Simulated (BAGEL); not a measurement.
# HF/6-31G(d) (density fitting with qzvpp-jkfit, spherical functions) run of BNH2BrF (SMILES NB(F)Br)

Aim: the vertical singlet–triplet gap of BNH2BrF at HF/6-31G* (density fitting with qzvpp-jkfit, spherical functions), from 2 runs. 

The calculation is run with BAGEL 1.2.2.

4 further runs of the same task are left out: 3 that didn't finish, 1 set aside as unsound or not needed.

### Step 1. Starting point

BNH2BrF has 6 atoms, charge 0, and is taken as a singlet. As SMILES, `NB(F)Br`. Geometry: relaxed at PBE0-D4/def2-TZVP.

Bond lengths: N1–B2 1.386 Å, B2–F3 1.326 Å, B2–Br4 1.931 Å, N1–H5 1.003 Å, N1–H6 1.006 Å. Angles: N1–B2–F3 121.0°, N1–B2–Br4 120.9°, F3–B2–Br4 118.1°, B2–N1–H5 122.8°, B2–N1–H6 121.9°, H5–N1–H6 115.3°.

### Step 2. The energy at HF/6-31G(d) (density fitting with qzvpp-jkfit, spherical functions)

The input, hf.json:

```json
{ "bagel" : [

{
  "title" : "molecule",
  "basis" : "6-31gs.json",
  "df_basis" : "qzvpp-jkfit",
  "angstrom" : "true",
  "geometry" : [
    { "atom" : "N", "xyz" : [       0.051400,       0.776500,       0.110600 ] },
    { "atom" : "B", "xyz" : [       0.041900,      -0.607000,       0.035200 ] },
    { "atom" : "F", "xyz" : [       0.559500,      -1.347200,       1.006100 ] },
    { "atom" : "Br", "xyz" : [      -0.726000,      -1.512100,      -1.487700 ] },
    { "atom" : "H", "xyz" : [      -0.332500,       1.362900,      -0.607500 ] },
    { "atom" : "H", "xyz" : [       0.447700,       1.262900,       0.897000 ] }
  ]
},

{
  "title" : "hf"
},

{
  "title" : "print",
  "file" : "orbitals.molden",
  "orbitals" : "true"
}

]}
```

The basis set 6-31G* is read from a file made from the Basis Set Exchange's data (not shown).

Run with:

```bash
$ BAGEL_NUM_THREADS=1 BAGEL hf.json > hf.out
```

The log of the run:

```text
* using 1 threads per process

  ===============================================================
  ===============================================================

  *** Geometry ***

  { "atom" : "N", "xyz" : [      0.097132,      1.467372,      0.209004 ] },
  { "atom" : "B", "xyz" : [      0.079180,     -1.147064,      0.066518 ] },
  { "atom" : "F", "xyz" : [      1.057302,     -2.545839,      1.901253 ] },
  { "atom" : "Br", "xyz" : [     -1.371941,     -2.857455,     -2.811346 ] },
  { "atom" : "H", "xyz" : [     -0.628334,      2.575508,     -1.148009 ] },
  { "atom" : "H", "xyz" : [      0.846030,      2.386535,      1.695084 ] },

  Number of auxiliary basis functions:      531

  Since a DF basis is specified, we compute 2- and 3-index integrals:
    o Being stored without compression. Storage requirement is 0.026 GB

  Number of basis functions:       78
  Number of electrons      :       58

    * METHOD: MOLECULE                             0.31

  *** RHF ***

  === Nuclear Repulsion ===
   221.8696990920

      * DIIS with orbital gradients will be used.

  === RHF iteration (6-31gs.json) ===
      0      -2751.80570033          0.01966854           0.09
      1      -2751.93887468          0.01094194           0.07
      2      -2751.98495871          0.00125995           0.06
      3      -2751.98588257          0.00035329           0.06
      4      -2751.98593727          0.00008937           0.06
      5      -2751.98594233          0.00002331           0.06
      6      -2751.98594297          0.00001113           0.06
      7      -2751.98594307          0.00000271           0.06
      8      -2751.98594308          0.00000072           0.06
      9      -2751.98594308          0.00000034           0.06
     10      -2751.98594308          0.00000009           0.06
     11      -2751.98594308          0.00000004           0.06
     12      -2751.98594308          0.00000001           0.06
     13      -2751.98594308          0.00000000           0.06
    * SCF iteration converged.

    * Permanent dipole moment:
           (   -0.099344,    -1.204115,    -0.241831) a.u.

    * METHOD: HF                                   1.11

    * METHOD: PRINT                                0.01

  ===============================================================
```

Wall time 1.6 s (1 thread of Intel Xeon 6975P-C (Granite Rapids), shared host); peak memory 0.13 GiB.

### Step 3. The triplet, same level

The input, calc.json:

```json
{ "bagel" : [

{
  "title" : "molecule",
  "basis" : "6-31gs.json",
  "df_basis" : "qzvpp-jkfit",
  "angstrom" : true,
  "geometry" : [
    { "atom" : "N", "xyz" : [    0.051400,    0.776500,    0.110600 ] },
    { "atom" : "B", "xyz" : [    0.041900,   -0.607000,    0.035200 ] },
    { "atom" : "F", "xyz" : [    0.559500,   -1.347200,    1.006100 ] },
    { "atom" : "Br", "xyz" : [   -0.726000,   -1.512100,   -1.487700 ] },
    { "atom" : "H", "xyz" : [   -0.332500,    1.362900,   -0.607500 ] },
    { "atom" : "H", "xyz" : [    0.447700,    1.262900,    0.897000 ] }
  ]
},
{
  "title" : "uhf",
  "nopen" : 2
},
{
  "title" : "print",
  "file" : "orbitals.molden",
  "orbitals" : true
}

]}
```

The basis set 6-31G* is read from a file made from the Basis Set Exchange's data (not shown).

Run with:

```bash
$ BAGEL_NUM_THREADS=1 BAGEL calc.json > calc.out
```

The log of the run:

```text
* using 1 threads per process

  ===============================================================
  ===============================================================

  *** Geometry ***

  { "atom" : "N", "xyz" : [      0.097132,      1.467372,      0.209004 ] },
  { "atom" : "B", "xyz" : [      0.079180,     -1.147064,      0.066518 ] },
  { "atom" : "F", "xyz" : [      1.057302,     -2.545839,      1.901253 ] },
  { "atom" : "Br", "xyz" : [     -1.371941,     -2.857455,     -2.811346 ] },
  { "atom" : "H", "xyz" : [     -0.628334,      2.575508,     -1.148009 ] },
  { "atom" : "H", "xyz" : [      0.846030,      2.386535,      1.695084 ] },

  Number of auxiliary basis functions:      531

  Since a DF basis is specified, we compute 2- and 3-index integrals:
    o Being stored without compression. Storage requirement is 0.026 GB

  Number of basis functions:       78
  Number of electrons      :       58

    * METHOD: MOLECULE                             0.26

  *** Open-shell HF ***

  === Nuclear Repulsion ===
   221.8696990920

      * DIIS with orbital gradients will be used.

  === UHF iteration (6-31gs.json) ===
      0      -2751.42333847          0.03941030           0.16
      1      -2751.55102294          0.02915178           0.15
      2      -2751.60978287          0.02020150           0.16
      3      -2751.66281953          0.00228754           0.15
      4      -2751.67074676          0.00185340           0.16
      5      -2751.67721094          0.00132320           0.16
      6      -2751.68215250          0.00071325           0.16
      7      -2751.68360315          0.00026705           0.16
      8      -2751.68375301          0.00016097           0.16
      9      -2751.68388637          0.00006605           0.16
[... 78 lines of this table left out ...]
     88      -2751.68397298          0.00000001           0.14
     89      -2751.68397298          0.00000001           0.16
     90      -2751.68397298          0.00000001           0.16
     91      -2751.68397298          0.00000001           0.15
    * SCF iteration converged.

    * S^2 (UHF) is 2.0123

    * Permanent dipole moment:
           (    0.023543,    -0.986214,     0.004690) a.u.

    * METHOD: UHF                                 14.82

    * METHOD: PRINT                                0.01

  ===============================================================
```

Wall time 15 s (1 thread of Intel Xeon 6975P-C (Granite Rapids), shared host); peak memory 0.13 GiB.

### Step 4. What came out

At HF/6-31G* (density fitting with qzvpp-jkfit, spherical functions):

| quantity | value |
| --- | --- |
| singlet: total energy | -2751.98594 Eh |
| singlet: dipole moment | 3.13 D |
| singlet: HOMO energy | -11.26 eV |
| singlet: LUMO energy | 5.21 eV |
| singlet: HOMO–LUMO gap | 16.47 eV |
| triplet: total energy | -2751.68397 Eh |
| triplet: dipole moment | 2.51 D |
| triplet: ⟨S²⟩ | 2.012 |
| vertical energy of the triplet above the singlet | 8.217 eV |

At this shape the triplet lies 8.22 eV (189 kcal/mol) above the singlet.
